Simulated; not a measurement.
# Pt2C: a trial structure relaxed

The task: take a trial cell of Pt2C to zero force and stress.

Program: an electronic-structure code. Level of theory: DFT PBE, scalar-relativistic, plane waves, PAW. These are calculated values, not measurements.

## 1. The system as given

It takes space group P6/mmm (No. 191, hexagonal). Conventional cell: a = 3.564 Å, b = 3.564 Å, c = 4.705 Å, α = 90.00°, β = 90.00°, γ = 120.00°. Around Pt (site symmetry 6mm) lie 1 C at 1.52 Å and 1 Pt at 1.67 Å. Around C (site symmetry 6/mmm) lie 2 Pt at 1.52 Å.

Coordinates:

```xyz
3
Lattice="3.5644 0.0000 0.0000 -1.7822 3.0869 0.0000 0.0000 0.0000 4.7053" Properties=species:S:1:pos:R:3 pbc="T T T"
Pt    0.0000    0.0000    0.8334
Pt    0.0000    0.0000    3.8719
C     0.0000    0.0000    2.3526
```

A structure generator made this guess: random cell by space group and Wyckoff sites (P6/mmm, No. 191). Lengths come from tabulated atomic sizes and are only a guess.

## 2. A first look at the guess

Input file input.yaml:

```yaml
crystal:
  lattice:
    - [3.56442033, 0.0, 0.0]
    - [-1.78221016, 3.08687855, 0.0]
    - [0.0, 0.0, 4.70527907]
  atoms:
    - { symbol: Pt, position: [0.0, 0.0, 0.17711361] }
    - { symbol: Pt, position: [0.0, 0.0, 0.82288639] }
    - { symbol: C, position: [0.0, 0.0, 0.5] }
basis:
  ecutwfc: 420
kpoints:
  mp_grid: { grid: [6, 6, 4] }
hamiltonian:
  xc: pbe
scf:
  occupations: { method: gaussian, width: 0.1 }
  lower_state_search: "off"
output:
  forces: true
  stress: true
  eigenvalues: true
```

The run is started by

```sh
$ dft run input.yaml --threads 1 --pin off --max-ram 2560MiB --backend cpu --events-out ev --progress --plain --runs-dir out
```

What it wrote (excerpt; [...] marks lines left out):

```text
[...]
SCF converged after 8 iterations
Free energy (F): -25269.225485 eV
[...]
E sigma→0 (E₀):  -25269.218064 eV
Entropy (-TS):   -0.014842 eV (-4.947 meV/atom)
Fermi energy:    13.946234 eV
[...]
--- Forces (eV/Å), atoms counted from 1 ---
  atom   1  Pt    -0.00000000     0.00000000    59.64220623
  atom   2  Pt    -0.00000000     0.00000000   -59.64220623
  atom   3  C     -0.00000000    -0.00000000     0.00000000
[...]
--- Stress (GPa, compression-positive) ---
       -1.428582      -0.000000       0.000000
       -0.000000      -1.428582       0.000000
        0.000000       0.000000     618.988521
  P = ⅓ Tr σ = 205.3771 GPa (2053.771 kbar)
--- Band table (eV; the first three rows and the last of 21) ---
  k-point 0: bands = ["-88.0642", "-85.8320", "-47.9465", "-41.1591", "-41.1591", "-39.5564", "-39.5564", "-39.1889", "-1.9673", "2.4320", "2.4320", "5.2968", "8.1935", "8.1935", "8.7954", "11.5043", "11.5043", "12.1090", "13.5314", "13.5314", "13.9781", "14.5690", "14.5690", "22.2804"]
[...]
```

Run time: 1.7 s. Hardware: 1 thread of Arm Neoverse V1, shared host; peak memory 0.29 GiB.

From the probe: pressure 205.4 GPa, largest force 59.64 eV/Å, gap on this mesh none (metal). A guess like this is first relaxed loosely on the coarse mesh.

## 3. Coarse relaxation

input.yaml: that of step 2 with these lines changed.

```diff
@@ -22 +22,6 @@
   eigenvalues: true
+relax:
+  adjacent_minimum: "off"
+  f_tol: 0.04
+  max_steps: 70
+  cell: { stress_tol: 0.4 }
```

The run is started by

```sh
$ dft run input.yaml --threads 1 --pin off --max-ram 2560MiB --backend cpu --events-out ev --progress --plain --runs-dir out
```

What it wrote:

```text
Warning: RAYON_NUM_THREADS=1 ignored (pool sized by the plan → 1); use --threads N
Engine: dft, aarch64-unknown-linux-gnu
Pseudopotentials: kind: paw
Pseudopotential: Pt, paw, valence charge 18, recommended cutoff 420 eV (normal), Pt.paw
Pseudopotential: C, paw, valence charge 4, recommended cutoff 420 eV (normal), C.paw
Functional definition: PBE
  parameter kappa = 0.804
  parameter beta = 0.06672455060314922
  exchange = pbe_x(kappa = kappa, mu = beta*pi^2/3)
  correlation = pbe_c(beta = beta)
Crystal: 3 atoms, lattice volume = 51.772 Å³
Basis set: ecut = 420 eV, 981 PW (Γ), exchange–correlation on 48×48×64 points (8 copies of the dense FFT grid, shifted against one another)
Bands: 24, of which v1, the nominal top of the filled ones, is band 20 counted from 1 (19 counted from 0)
Symmetry: 24 space group operations
Space group: P6/mmm (ITA 191), of the structure as read, at distance tolerance 3.7e-5 Å
k-points: 21 of 144
Non-local potential: Pt, projectors of the file, l = 0: 3, l = 1: 2, l = 2: 2, l = 3: 1
Non-local potential: C, projectors of the file, l = 0: 2, l = 1: 2, l = 2: 1
PAW form: soft (Blöchl's): semilocal exchange-correlation on the pseudo side does not see the compensation charge
PAW one-centre angular grid: Pt, 590 points (default); XC on 64 Gauss nodes
PAW one-centre angular grid: C, 110 points (default); XC on 64 Gauss nodes
Initial density: superposition of atomic densities (neutral atoms: chi_scale 0, normalization atom), corrected by the library's trained network
Initial wavefunctions: pseudopotential atomic-orbital guess
Functional: x = pbe(κ = 0.804, μ = 0.2195149727645171), c = pbe(β = 0.06672455060314922)
SCF iter   1: F=—  HF=-25269.519218 eV  |F-HF|=—  |Δ(HF+E_count)|=         —  Δρ=4.37e-2  dr2=1.02e0  ethr=1.77e-3  ⟨swp⟩=5.4  Hψ=2438  notcnv=0
preconditioner: auto → LDOS  [metal: Δε(μ)=0.043 eV  Ē_g=10.715 eV  σ=0.100 eV  W_gap=0.23  n_scr=20 (ndim 8)  ℏωp=25.3 eV  f_vac=0.014  D(μ)=2.60/eV (n_scr^D=22)  β→1.0]
SCF iter   2: F=—  HF=-25269.246930 eV  |F-HF|=—  |Δ(HF+E_count)|=   2.72e-1  Δρ=2.15e-2  dr2=1.96e-1  ethr=1.77e-3  ⟨swp⟩=2.8  Hψ=1035  notcnv=0  defer=1
SCF iter   3: F=—  HF=-25269.230338 eV  |F-HF|=—  |Δ(HF+E_count)|=   1.66e-2  Δρ=6.98e-3  dr2=2.31e-2  ethr=4.91e-4  ⟨swp⟩=2.0  Hψ=942  notcnv=0  defer=1
SCF iter   4: F=—  HF=-25269.226263 eV  |F-HF|=—  |Δ(HF+E_count)|=   4.08e-3  Δρ=2.19e-3  dr2=3.55e-3  ethr=5.77e-5  ⟨swp⟩=2.4  Hψ=812  notcnv=0  defer=1
SCF iter   5: F=—  HF=-25269.225643 eV  |F-HF|=—  |Δ(HF+E_count)|=   6.19e-4  Δρ=5.48e-4  dr2=9.81e-5  ethr=8.88e-6  ⟨swp⟩=2.0  Hψ=730  notcnv=0  defer=1
SCF iter   6: F=—  HF=-25269.225485 eV  |F-HF|=—  |Δ(HF+E_count)|=   1.58e-4  Δρ=1.04e-4  dr2=8.98e-6  ethr=2.45e-7  ⟨swp⟩=2.0  Hψ=795  notcnv=0  defer=1
SCF iter   7: F=—  HF=-25269.225485 eV  |F-HF|=—  |Δ(HF+E_count)|=   3.96e-7  Δρ=2.87e-5  dr2=4.18e-7  ethr=2.25e-8  ⟨swp⟩=2.0  Hψ=710  notcnv=0  defer=1
SCF iter   8: F=-25269.225485 eV  HF=-25269.225485 eV  |F-HF|=1.72e-9  |Δ(HF+E_count)|=   1.10e-7  Δρ=4.17e-6  dr2=1.31e-8  ethr=2.50e-10  ⟨swp⟩=5.9  Hψ=2079  notcnv=0
SCF 1 converged in 8 iterations: F = -25269.225485 eV  dr2 = 1.31e-8
relax step   1: F+E_penalty+E_count = -25269.22548516 eV  Δ(F+E_penalty+E_count) = +0.000e0 eV  max|allowed force component| = 5.964e1 eV/Å  Δτ_max = 0.0000 Å  P = +205.377 GPa  Ω = 51.772 Å³  (8 SCF iters, dr2 threshold 1.00e-7 eV, accepted)
Crystal: 3 atoms, lattice volume = 54.339 Å³
Basis set: ecut = 420 eV, 1055 PW (Γ), exchange–correlation on 48×48×64 points (8 copies of the dense FFT grid, shifted against one another)
Initial density: handed on by an earlier stage of this run
Initial wavefunctions: those handed on with the density
iter 1 solved again at ethr=1.44e-3 eV; its pass at ethr=3.10e-3 eV (dr2=5.75e-1 eV) is discarded
SCF iter   1: F=—  HF=-25281.827872 eV  |F-HF|=—  |Δ(HF+E_count)|=         —  Δρ=4.58e-2  dr2=5.74e-1  ethr=1.44e-3  ⟨swp⟩=1.0  Hψ=2979  notcnv=0
preconditioner: auto → Resta (q_TF=auto, 2.592 Å⁻¹)  ε∞=7.7  [insulator: Δε(μ)=0.305 eV  Ē_g=9.541 eV  σ=0.100 eV  W_gap=0.84  n_scr=22 (ndim 8)  ℏωp=24.7 eV  f_vac=0.017  D(μ)=0.32/eV (n_scr^D=0)  ε∞_Penn≈7.7]
SCF iter   2: F=—  HF=-25281.696266 eV  |F-HF|=—  |Δ(HF+E_count)|=   1.32e-1  Δρ=2.23e-2  dr2=1.36e-1  ethr=1.43e-3  ⟨swp⟩=2.2  Hψ=772  notcnv=0
SCF iter   3: F=—  HF=-25281.654419 eV  |F-HF|=—  |Δ(HF+E_count)|=   4.18e-2  Δρ=3.36e-3  dr2=1.86e-2  ethr=3.40e-4  ⟨swp⟩=2.8  Hψ=1106  notcnv=0
SCF iter   4: F=—  HF=-25281.651562 eV  |F-HF|=—  |Δ(HF+E_count)|=   2.86e-3  Δρ=1.69e-3  dr2=3.44e-3  ethr=4.65e-5  ⟨swp⟩=2.0  Hψ=586  notcnv=0
SCF iter   5: F=—  HF=-25281.651302 eV  |F-HF|=—  |Δ(HF+E_count)|=   2.60e-4  Δρ=4.26e-4  dr2=9.57e-5  ethr=8.59e-6  ⟨swp⟩=2.0  Hψ=680  notcnv=0
SCF iter   6: F=—  HF=-25281.651074 eV  |F-HF|=—  |Δ(HF+E_count)|=   2.29e-4  Δρ=1.41e-4  dr2=1.44e-5  ethr=2.39e-7  ⟨swp⟩=2.0  Hψ=752  notcnv=0
SCF iter   7: F=—  HF=-25281.651076 eV  |F-HF|=—  |Δ(HF+E_count)|=   2.85e-6  Δρ=4.05e-5  dr2=9.41e-7  ethr=3.60e-8  ⟨swp⟩=2.0  Hψ=734  notcnv=0
SCF iter   8: F=-25281.651078 eV  HF=-25281.651078 eV  |F-HF|=8.07e-8  |Δ(HF+E_count)|=   1.58e-6  Δρ=9.84e-6  dr2=4.24e-8  ethr=7.50e-10  ⟨swp⟩=6.4  Hψ=2117  notcnv=0
SCF 2 converged in 8 iterations: F = -25281.651078 eV  dr2 = 4.24e-8
relax step   2: F+E_penalty+E_count = -25281.65107810 eV  Δ(F+E_penalty+E_count) = -1.243e1 eV  max|allowed force component| = 5.242e0 eV/Å  Δτ_max = 0.1232 Å  P = +113.006 GPa  Ω = 54.339 Å³  energy of the carried Pulay correction = -4.466e-3 eV  (8 SCF iters, dr2 threshold 3.00e-7 eV, accepted)
Crystal: 3 atoms, lattice volume = 56.743 Å³
Basis set: ecut = 420 eV, 1103 PW (Γ), exchange–correlation on 48×48×64 points (8 copies of the dense FFT grid, shifted against one another)
iter 1 solved again at ethr=1.26e-3 eV; its pass at ethr=3.10e-3 eV (dr2=5.03e-1 eV) is discarded
SCF iter   1: F=—  HF=-25286.254256 eV  |F-HF|=—  |Δ(HF+E_count)|=         —  Δρ=2.63e-2  dr2=5.06e-1  ethr=1.26e-3  ⟨swp⟩=1.0  Hψ=2686  notcnv=0
preconditioner: auto → LDOS  [insulator: Δε(μ)=0.348 eV  Ē_g=8.621 eV  σ=0.100 eV  W_gap=0.67  n_scr=22 (ndim 8)  ℏωp=24.1 eV  f_vac=0.036  D(μ)=1.44/eV (n_scr^D=8)  ε∞_Penn≈8.8  β→1.0]
SCF iter   2: F=—  HF=-25286.220311 eV  |F-HF|=—  |Δ(HF+E_count)|=   3.39e-2  Δρ=1.84e-2  dr2=3.46e-1  ethr=1.26e-3  ⟨swp⟩=3.0  Hψ=916  notcnv=0
SCF iter   3: F=—  HF=-25286.152854 eV  |F-HF|=—  |Δ(HF+E_count)|=   6.75e-2  Δρ=3.12e-3  dr2=8.59e-3  ethr=8.65e-4  ⟨swp⟩=2.1  Hψ=984  notcnv=0
SCF iter   4: F=—  HF=-25286.151216 eV  |F-HF|=—  |Δ(HF+E_count)|=   1.64e-3  Δρ=5.17e-4  dr2=9.76e-5  ethr=2.15e-5  ⟨swp⟩=2.0  Hψ=840  notcnv=0
SCF iter   5: F=—  HF=-25286.150893 eV  |F-HF|=—  |Δ(HF+E_count)|=   3.22e-4  Δρ=1.07e-4  dr2=2.88e-6  ethr=2.44e-7  ⟨swp⟩=2.0  Hψ=772  notcnv=0
SCF iter   6: F=—  HF=-25286.150895 eV  |F-HF|=—  |Δ(HF+E_count)|=   1.92e-6  Δρ=4.09e-5  dr2=1.02e-6  ethr=7.50e-10  ⟨swp⟩=7.0  Hψ=2363  notcnv=0
SCF iter   7: F=-25286.150895 eV  HF=-25286.150895 eV  |F-HF|=2.19e-8  |Δ(HF+E_count)|=   1.02e-7  Δρ=1.08e-5  dr2=6.53e-8  ethr=7.50e-10  ⟨swp⟩=2.9  Hψ=1855  notcnv=0
SCF 3 converged in 7 iterations: F = -25286.150895 eV  dr2 = 6.53e-8
relax step   3: F+E_penalty+E_count = -25286.15089501 eV  Δ(F+E_penalty+E_count) = -4.500e0 eV  max|allowed force component| = 1.807e0 eV/Å  Δτ_max = 0.0212 Å  P = +71.120 GPa  Ω = 56.743 Å³  energy of the carried Pulay correction = -8.456e-3 eV  (7 SCF iters, dr2 threshold 3.00e-7 eV, accepted)
[... from here on, the SCF cycles and remarks between the steps are left out ...]
relax step   4: F+E_penalty+E_count = -25288.97713600 eV  Δ(F+E_penalty+E_count) = -2.826e0 eV  max|allowed force component| = 2.813e0 eV/Å  Δτ_max = 0.0021 Å  P = +41.967 GPa  Ω = 58.745 Å³  energy of the carried Pulay correction = -1.165e-2 eV  (6 SCF iters, dr2 threshold 3.00e-7 eV, accepted)
relax step   5: F+E_penalty+E_count = -25290.90397444 eV  Δ(F+E_penalty+E_count) = -1.927e0 eV  max|allowed force component| = 1.868e0 eV/Å  Δτ_max = 0.0129 Å  P = +21.231 GPa  Ω = 58.939 Å³  energy of the carried Pulay correction = -1.195e-2 eV  (7 SCF iters, dr2 threshold 3.00e-7 eV, accepted)
relax step   6: F+E_penalty+E_count = -25292.16223978 eV  Δ(F+E_penalty+E_count) = -1.258e0 eV  max|allowed force component| = 1.124e0 eV/Å  Δτ_max = 0.0152 Å  P = +5.596 GPa  Ω = 57.766 Å³  energy of the carried Pulay correction = -1.010e-2 eV  (7 SCF iters, dr2 threshold 3.00e-7 eV, accepted)
relax step   7: F+E_penalty+E_count = -25293.14078754 eV  Δ(F+E_penalty+E_count) = -9.785e-1 eV  max|allowed force component| = 6.884e-1 eV/Å  Δτ_max = 0.0149 Å  P = -3.742 GPa  Ω = 53.615 Å³  energy of the carried Pulay correction = -3.229e-3 eV  (7 SCF iters, dr2 threshold 3.00e-7 eV, accepted)
relax step   8: F+E_penalty+E_count = -25293.81822786 eV  Δ(F+E_penalty+E_count) = -6.774e-1 eV  max|allowed force component| = 2.231e-1 eV/Å  Δτ_max = 0.0122 Å  P = -5.381 GPa  Ω = 48.872 Å³  energy of the carried Pulay correction = +5.317e-3 eV  (6 SCF iters, dr2 threshold 3.00e-7 eV, accepted)
relax step   9: F+E_penalty+E_count = -25294.09956009 eV  Δ(F+E_penalty+E_count) = -2.813e-1 eV  max|allowed force component| = 9.610e-2 eV/Å  Δτ_max = 0.0089 Å  P = +1.481 GPa  Ω = 44.079 Å³  energy of the carried Pulay correction = +1.481e-2 eV  (7 SCF iters, dr2 threshold 3.00e-7 eV, accepted)
relax step  10: F+E_penalty+E_count = -25294.09949076 eV  Δ(F+E_penalty+E_count) = +6.933e-5 eV  max|allowed force component| = 9.961e-2 eV/Å  Δτ_max = 0.0066 Å  P = -1.120 GPa  Ω = 44.780 Å³  energy of the carried Pulay correction = +1.337e-2 eV  (6 SCF iters, dr2 threshold 3.00e-7 eV, accepted)
relax step  11: F+E_penalty+E_count = -25294.10155874 eV  Δ(F+E_penalty+E_count) = -2.068e-3 eV  max|allowed force component| = 3.746e-4 eV/Å  Δτ_max = 0.0041 Å  P = +0.026 GPa  Ω = 44.549 Å³  energy of the carried Pulay correction = +1.384e-2 eV  (6 SCF iters, dr2 threshold 3.00e-7 eV, accepted)
relax step  12: F+E_penalty+E_count = -25294.38481433 eV  Δ(F+E_penalty+E_count) = -2.833e-1 eV  max|allowed force component| = 3.367e-1 eV/Å  Δτ_max = 0.0000 Å  P = +6.845 GPa  Ω = 44.549 Å³  stress off target by 1.98e1 GPa  SCF on the basis re-selected at this cell (its energy is not comparable with the rows above)  (7 SCF iters)
relax step  13: F+E_penalty+E_count = -25294.43813489 eV  Δ(F+E_penalty+E_count) = -5.332e-2 eV  max|allowed force component| = 3.837e-1 eV/Å  Δτ_max = 0.0006 Å  P = -0.612 GPa  Ω = 45.468 Å³  energy of the carried Pulay correction = -9.937e-4 eV  (6 SCF iters, dr2 threshold 3.00e-7 eV, accepted)
relax step  14: F+E_penalty+E_count = -25294.44456479 eV  Δ(F+E_penalty+E_count) = -6.430e-3 eV  max|allowed force component| = 1.350e-1 eV/Å  Δτ_max = 0.0099 Å  P = -0.827 GPa  Ω = 45.593 Å³  energy of the carried Pulay correction = -1.138e-3 eV  (6 SCF iters, dr2 threshold 3.00e-7 eV, accepted)
relax step  15: F+E_penalty+E_count = -25294.44559396 eV  Δ(F+E_penalty+E_count) = -1.029e-3 eV  max|allowed force component| = 1.550e-2 eV/Å  Δτ_max = 0.0033 Å  P = +0.089 GPa  Ω = 45.433 Å³  energy of the carried Pulay correction = -9.819e-4 eV  (6 SCF iters, dr2 threshold 3.00e-7 eV, accepted)
iter 1 solved again at ethr=2.40e-7 eV; its pass at ethr=3.10e-3 eV (dr2=9.62e-5 eV) is discarded
SCF iter   1: F=—  HF=-25294.446716 eV  |F-HF|=—  |Δ(HF+E_count)|=         —  Δρ=1.32e-4  dr2=8.83e-7  ethr=2.40e-7  ⟨swp⟩=3.0  Hψ=3210  notcnv=0
preconditioner: auto → none  [insulator: Δε(μ)=0.134 eV  Ē_g=7.340 eV  σ=0.100 eV  W_gap=0.66  n_scr=10 (ndim 8)  ℏωp=27.0 eV  f_vac=0.000  D(μ)=1.73/eV (n_scr^D=10)  ε∞_Penn≈14.5]
SCF iter   2: F=—  HF=-25294.446745 eV  |F-HF|=—  |Δ(HF+E_count)|=   2.91e-5  Δρ=6.40e-5  dr2=1.83e-7  ethr=2.21e-9  ⟨swp⟩=2.3  Hψ=827  notcnv=0
SCF iter   3: F=—  HF=-25294.446747 eV  |F-HF|=—  |Δ(HF+E_count)|=   2.74e-6  Δρ=4.85e-6  dr2=4.26e-9  ethr=4.57e-10  ⟨swp⟩=2.0  Hψ=736  notcnv=0
iter 4 did not close the SCF: its close was put off for the readings that it lacked (scf_convergence_deferred on its scf_iter line)
SCF iter   4: F=-25294.446747 eV  HF=-25294.446747 eV  |F-HF|=1.02e-10  |Δ(HF+E_count)|=   1.03e-8  Δρ=1.72e-6  dr2=1.24e-9  ethr=1.07e-11  ⟨swp⟩=2.3  Hψ=807  notcnv=0
iter 5 did not close the SCF: its close was put off for the readings that it lacked (scf_convergence_deferred on its scf_iter line)
SCF iter   5: F=-25294.446747 eV  HF=-25294.446747 eV  |F-HF|=4.00e-10  |Δ(HF+E_count)|=  6.29e-10  Δρ=7.89e-7  dr2=5.91e-10  ethr=3.11e-12  ⟨swp⟩=2.0  Hψ=749  notcnv=0
SCF iter   6: F=-25294.446747 eV  HF=-25294.446747 eV  |F-HF|=1.13e-10  |Δ(HF+E_count)|=  1.46e-11  Δρ=4.26e-7  dr2=1.68e-10  ethr=1.48e-12  ⟨swp⟩=2.0  Hψ=1415  notcnv=0
SCF 16 converged in 6 iterations: F = -25294.446747 eV  dr2 = 1.68e-10
relax step  16: F+E_penalty+E_count = -25294.44674742 eV  Δ(F+E_penalty+E_count) = -1.153e-3 eV  max|allowed force component| = 1.599e-2 eV/Å  Δτ_max = 0.0000 Å  P = +0.106 GPa  Ω = 45.433 Å³  stress off target by 3.03e-1 GPa  SCF on the basis re-selected at this cell (its energy is not comparable with the rows above)  (6 SCF iters)
basis re-selected at this cell: Δ(F+E_penalty+E_count) = -1.153e-3 eV, ΔP = +0.017 GPa vs the last step (what re-selecting the basis moved, of the pressure what is left beyond the Pulay correction that the steps carried, after the strain that the cell walked since its last selection, with what the two solves' SCF thresholds leave and, on support functions, any second-order correction that the steps lacked; it is no measure of the basis error at this ecutwfc). This SCF's stress stands 3.03e-1 GPa from its target on what of the cell is left free (relax.cell.stress_tol is 4.00e-1 GPa) and its largest allowed force component is 1.60e-2 eV/Å (relax.f_tol is 4.00e-2 eV/Å): within both
SCF converged after 6 iterations
Free energy (F): -25294.446747 eV
Harris-Foulkes:  -25294.446747 eV  (|F-HF|=1.13e-10)
Internal energy: -25294.438081 eV  (E = F + TS)
E sigma→0 (E₀):  -25294.442414 eV
Entropy (-TS):   -0.008667 eV (-2.889 meV/atom)
Fermi energy:    16.253516 eV
--- Per-component energies (eV) ---
  E_band       = -484.725414
  E_kinetic    = 1353.908339
  E_local      = -4025.641897  (includes V_loc(G=0)·N_el)
  E_nonlocal   = 426.136483
  E_hartree    = 1502.267187
  E_xc         = -569.004492
  E_vxc        = -661.582772  (∫ρ·V_xc dr)
  E_paw        = -19005.594286  (= ΣΔE_a)
  E_vpaw       = -582.080123  (= ΣTr[D̂ρ^β])
  E_aug_tail   = 0.000427  (compensation charges beyond the density's cutoff)
  E_ewald      = -4976.509841
  E_smearing   = -0.008667  (= −TS)
  E_closure    = -0.000000  (closes the sum)
  Σ components = -25294.446747   (vs F -25294.446747, Δ=0.00e0)
--- Forces (eV/Å), atoms counted from 1 ---
  atom   1  Pt    -0.00000000     0.00000000    -0.01598985
  atom   2  Pt     0.00000000     0.00000000     0.01598985
  atom   3  C      0.00000000     0.00000000     0.00000000
  max |Σ_I F_I| component: 9.53e-30 eV/Å
--- Stress (GPa, compression-positive) ---
        0.007056       0.000000      -0.000000
        0.000000       0.007056      -0.000000
       -0.000000      -0.000000       0.302515
  P = ⅓ Tr σ = 0.1055 GPa (1.055 kbar)
--- Band table (eV; the first three rows and the last of 21) ---
  k-point 0: bands = ["-82.4937", "-82.4880", "-37.1638", "-37.0397", "-36.4034", "-36.4034", "-36.3928", "-36.3928", "3.0949", "9.0944", "9.5343", "9.7973", "12.2366", "13.0141", "13.0141", "13.0958", "13.0958", "13.2011", "13.2011", "14.7476", "14.7476", "19.4255", "19.4255", "24.2770"]
  k-point 1: bands = ["-82.4938", "-82.4880", "-37.1638", "-37.0397", "-36.4031", "-36.4031", "-36.3931", "-36.3931", "3.2115", "8.4022", "9.3979", "9.7477", "13.0257", "13.0257", "13.1888", "13.1888", "13.2630", "13.2630", "13.6161", "14.4584", "14.4584", "19.6241", "19.6241", "21.9781"]
  k-point 2: bands = ["-82.4938", "-82.4879", "-37.1637", "-37.0397", "-36.4028", "-36.4028", "-36.3934", "-36.3934", "3.3424", "7.8095", "9.3842", "9.7364", "13.0395", "13.0395", "13.1744", "13.1744", "13.5655", "13.5655", "14.0439", "14.0439", "14.9947", "19.8154", "19.8154", "20.2673"]
  k-point 20: bands = ["-82.4783", "-82.4725", "-37.1282", "-37.0072", "-36.5812", "-36.5812", "-36.5700", "-36.5700", "5.7020", "9.1543", "10.6985", "10.6985", "11.9102", "11.9102", "12.8780", "12.8780", "13.3956", "13.3956", "16.8745", "17.4862", "17.4862", "18.5657", "20.0120", "22.4101"]
--- Relaxed structure (14 steps of the walk, 14 accepted, 2 SCFs on fresh bases) ---
  F+E_penalty+E_count = -25294.44674742 eV   max|allowed force component| = 1.599e-2 eV/Å   (the final SCF, on the basis selected at the relaxed cell)
  cell:  # Å, volume = 45.4335 Å³
    - [2.856097599073095, -2.313095098489964e-9, 0.0]
    - [-1.4280487975333482, 2.473453077641591, 0.0]
    - [0.0, 0.0, 6.431304633244334]
  atoms:
    - { symbol: Pt, position: [7.614871268523126e-36, -5.192045011674223e-36, 0.21516252313597595] }
    - { symbol: Pt, position: [-7.796198429869543e-36, 7.192948892072847e-39, 0.7848374768640242] }
    - { symbol: C, position: [1.8132716134641952e-37, 5.18485206278215e-36, 0.5000000000000001] }
```

It took 27 s on 1 thread of Arm Neoverse V1, shared host; peak memory 0.31 GiB.

The steps of the relaxation:

```csv
step,E - E(step 1) (eV/cell),largest force component (eV/Å),pressure (GPa),volume (Å³)
1,0.0000,59.6422,205.38,51.77
2,-12.4256,5.2423,113.01,54.34
3,-16.9254,1.8073,71.12,56.74
4,-19.7517,2.8125,41.97,58.74
5,-21.6785,1.8679,21.23,58.94
6,-22.9368,1.1242,5.60,57.77
7,-23.9153,0.6884,-3.74,53.62
8,-24.5927,0.2231,-5.38,48.87
9,-24.8741,0.0961,1.48,44.08
10,-24.8740,0.0996,-1.12,44.78
11,-24.8761,0.0004,0.03,44.55
12,-25.1593,0.3367,6.84,44.55
13,-25.2127,0.3837,-0.61,45.47
14,-25.2191,0.1350,-0.83,45.59
15,-25.2201,0.0155,0.09,45.43
16,-25.2213,0.0160,0.11,45.43
```

Step 1 is the start. Steps 12, 16 each repeat the geometry before them on a plane-wave basis chosen anew, so the energy can jump there without any move.

|  | before | after | change |
| --- | --- | --- | --- |
| a (Å) | 3.564 | 2.856 | -19.9 % |
| b (Å) | 3.564 | 2.856 | -19.9 % |
| c (Å) | 4.705 | 6.431 | +36.7 % |
| volume (Å³/atom) | 17.26 | 15.14 | -12.2 % |
| shortest distance (Å) | 1.519 | 1.832 | +20.6 % |
| space group (0.01 Å) | P6/mmm | P6/mmm | same |

The run keeps the 24 symmetry operations of the start, so it could not have lowered the symmetry.

(Part 1 of 2 ends here.)
